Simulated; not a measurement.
**RaS (PtS type): response to moved atoms and strain**

Aim: move atoms of RaS (PtS type) or strain its cell, and read the forces, the stress and the rise in energy. The start comes from a prototype table, not from a measured structure.

Program: an electronic-structure code. Level of theory: DFT PBEsol, scalar-relativistic, plane waves, PAW. These are calculated values, not measurements.

## (1) Starting point

It takes space group P4_2/mmc (No. 131, tetragonal). The conventional cell has a = 4.638 Å, b = 4.638 Å, c = 8.334 Å, α = 90.00°, β = 90.00°, γ = 90.00°. Ra (site symmetry mmm) is surrounded by 4 S at 3.12 Å. Around S (site symmetry -4m2) lie 4 Ra at 3.12 Å.

Coordinates:

```
CELL_PARAMETERS angstrom
4.63814 0.00000 0.00000
0.00000 4.63814 0.00000
0.00000 0.00000 8.33388
ATOMIC_POSITIONS crystal
Ra 0.00000 0.50000 0.00000
Ra 0.50000 0.00000 0.50000
S 0.00000 0.00000 0.25000
S 0.00000 0.00000 0.75000
```

An earlier run at PBEsol left this cell at 44.820 Å³/atom and -0.02 GPa (8×8×4 mesh).

The changes: atom 2 (Ra) moved 0.08 Å along y; strain e2 = +0.03, atoms carried along.

## (2) Atom 2 (Ra) moved 0.08 Å along y

Contents of input.yaml:

```yaml
crystal:
  lattice:
    - [4.6381385319, 0.0, 0.0]
    - [0.0, 4.6381385319, 0.0]
    - [0.0, 0.0, 8.3338766177]
  atoms:
    - { symbol: Ra, position: [0.0, 0.5, 0.0] }
    - { symbol: Ra, position: [0.5, 0.017248299, 0.5] }
    - { symbol: S, position: [0.0, 0.0, 0.25] }
    - { symbol: S, position: [0.0, 0.0, 0.75] }
basis:
  ecutwfc: 600
  ecutrho_ratio: 5
kpoints:
  mp_grid: { grid: [8, 8, 4] }
hamiltonian:
  xc: pbesol
scf:
  occupations: { method: gaussian, width: 0.05 }
output:
  forces: true
  stress: true
  eigenvalues: true
```

The log of the run (excerpt; [...] marks lines left out):

```text
Warning: RAYON_NUM_THREADS=4 ignored (pool sized by the plan → 4); use --threads N
[...]
Pseudopotentials: kind: paw
Pseudopotential: Ra, paw, valence charge 20, recommended cutoff 540 eV (normal), Ra.paw
Pseudopotential: S, paw, valence charge 6, recommended cutoff 420 eV (normal), S.paw
Functional definition: PBEsol
[...]
Crystal: 4 atoms, lattice volume = 179.281 Å³
Basis set: ecut = 600 eV, 5997 PW (Γ), exchange–correlation on 90×90×150 points (8 copies of the dense FFT grid, shifted against one another)
Bands: 32, of which v1, the nominal top of the filled ones, is band 26 counted from 1 (25 counted from 0)
Symmetry: 4 space group operations
Space group: Pmm2 (ITA 25), of the structure as read, at distance tolerance 5.6e-5 Å
k-points: 75 of 256 (time reversal used)
[...]
SCF iter   1: F=—  HF=-32147.328102 eV  |F-HF|=—  |Δ(HF+E_count)|=         —  Δρ=2.29e-2  dr2=2.34e0  ethr=3.10e-3  ⟨swp⟩=9.7  Hψ=12766  notcnv=0
[...]
SCF iter   8: F=-32146.479564 eV  HF=-32146.479564 eV  |F-HF|=2.80e-8  |Δ(HF+E_count)|=   5.24e-7  Δρ=3.08e-6  dr2=2.91e-8  ethr=1.92e-10  ⟨swp⟩=12.9  Hψ=13721  notcnv=0
[...]
SCF converged after 8 iterations
Free energy (F): -32146.479564 eV
[...]
E sigma→0 (E₀):  -32146.479564 eV
Fermi energy:    5.629982 eV
[...]
--- Forces (eV/Å), atoms counted from 1 ---
  atom   1  Ra     0.00000000     0.00958189     0.00000000
  atom   2  Ra     0.00000000     0.03821391     0.00000000
  atom   3  S      0.00000000    -0.02389641     0.00495414
  atom   4  S      0.00000000    -0.02389641    -0.00495414
[...]
--- Stress (GPa, compression-positive) ---
       -0.046025       0.000000       0.000000
        0.000000      -0.028385       0.000000
        0.000000       0.000000      -0.025107
  P = ⅓ Tr σ = -0.0332 GPa (-0.332 kbar)
--- Band table (eV; the first three rows and the last of 75) ---
[...]
```

It took 20 s on 4 threads of an Arm CPU, shared host; peak memory 1.1 GiB.

In short: volume 44.820 Å³/atom, pressure -0.03 GPa, gap on the mesh 0.69 eV.

Forces on the atoms, as numbers:

```tsv
atom	x (eV/Å)	y (eV/Å)	z (eV/Å)
Ra1	0.000	0.010	0.000
Ra2	0.000	0.038	0.000
S3	0.000	-0.024	0.005
S4	0.000	-0.024	-0.005
```

## (3) Strain e2 = +0.03, atoms carried along

Edit input.yaml of step 2 so:

```diff
@@ -3,3 +3,3 @@
     - [4.6381385319, 0.0, 0.0]
-    - [0.0, 4.6381385319, 0.0]
+    - [0.0, 4.7772826879, 0.0]
     - [0.0, 0.0, 8.3338766177]
@@ -7,3 +7,3 @@
     - { symbol: Ra, position: [0.0, 0.5, 0.0] }
-    - { symbol: Ra, position: [0.5, 0.017248299, 0.5] }
+    - { symbol: Ra, position: [0.5, 0.0, 0.5] }
     - { symbol: S, position: [0.0, 0.0, 0.25] }
```

The log of the run (excerpt; [...] marks lines left out):

```text
Warning: RAYON_NUM_THREADS=4 ignored (pool sized by the plan → 4); use --threads N
[...]
[... 4 set-up lines as earlier in the session ...]
[...]
Crystal: 4 atoms, lattice volume = 184.660 Å³
Basis set: ecut = 600 eV, 6189 PW (Γ), exchange–correlation on 90×90×150 points (8 copies of the dense FFT grid, shifted against one another)
Bands: 32, of which v1, the nominal top of the filled ones, is band 26 counted from 1 (25 counted from 0)
Symmetry: 8 space group operations
Space group: Pmmm (ITA 47), of the structure as read, at distance tolerance 5.7e-5 Å
k-points: 75 of 256
[...]
SCF iter   1: F=—  HF=-32147.308368 eV  |F-HF|=—  |Δ(HF+E_count)|=         —  Δρ=2.26e-2  dr2=2.37e0  ethr=3.10e-3  ⟨swp⟩=9.8  Hψ=12836  notcnv=0
[...]
SCF iter   8: F=-32146.450347 eV  HF=-32146.450346 eV  |F-HF|=1.33e-7  |Δ(HF+E_count)|=   4.31e-7  Δρ=5.33e-6  dr2=7.05e-8  ethr=1.92e-10  ⟨swp⟩=11.0  Hψ=14156  notcnv=0
[...]
SCF converged after 8 iterations
Free energy (F): -32146.450347 eV
[...]
E sigma→0 (E₀):  -32146.450347 eV
Fermi energy:    5.381787 eV
[...]
--- Forces (eV/Å), atoms counted from 1 ---
  atom   1  Ra     0.00000000     0.00000000     0.00000000
  atom   2  Ra     0.00000000     0.00000000     0.00000000
  atom   3  S      0.00000000     0.00000000    -0.17623981
  atom   4  S      0.00000000     0.00000000     0.17623981
[...]
--- Stress (GPa, compression-positive) ---
        0.146292       0.000000       0.000000
        0.000000      -1.588136       0.000000
        0.000000       0.000000      -0.553032
  P = ⅓ Tr σ = -0.6650 GPa (-6.650 kbar)
--- Band table (eV; the first three rows and the last of 75) ---
[...]
```

It took 16 s on 4 threads of an Arm CPU, shared host; peak memory 1.2 GiB.

This gives: volume 46.165 Å³/atom, pressure -0.66 GPa, gap on the mesh 0.64 eV.

Forces on the atoms, as numbers:

```tsv
atom	x (eV/Å)	y (eV/Å)	z (eV/Å)
S3	0.000	0.000	-0.176
S4	0.000	0.000	0.176
```

## (4) The distortions side by side

| change | change of free energy (meV/atom) | largest force (eV/Å) | largest change of stress (GPa) |
| --- | --- | --- | --- |
| atom 2 (Ra) moved 0.08 Å along y | -0.38 | 0.038 | 0.03 |
| strain e2 = +0.03, atoms carried along | 6.92 | 0.176 | 1.57 |

Moving atom 2 by 0.08 Å meets a driving force of 0.038 eV/Å along the move, a force constant of about -0.5 eV/Å². The strain e2 = +0.03 changes that stress component by -1.57 GPa (compression positive), a ratio of 52 GPa; that is a secant over a finite strain with the atoms carried along, not the elastic constant. Spin–orbit coupling, which matters for such heavy elements, is left out.
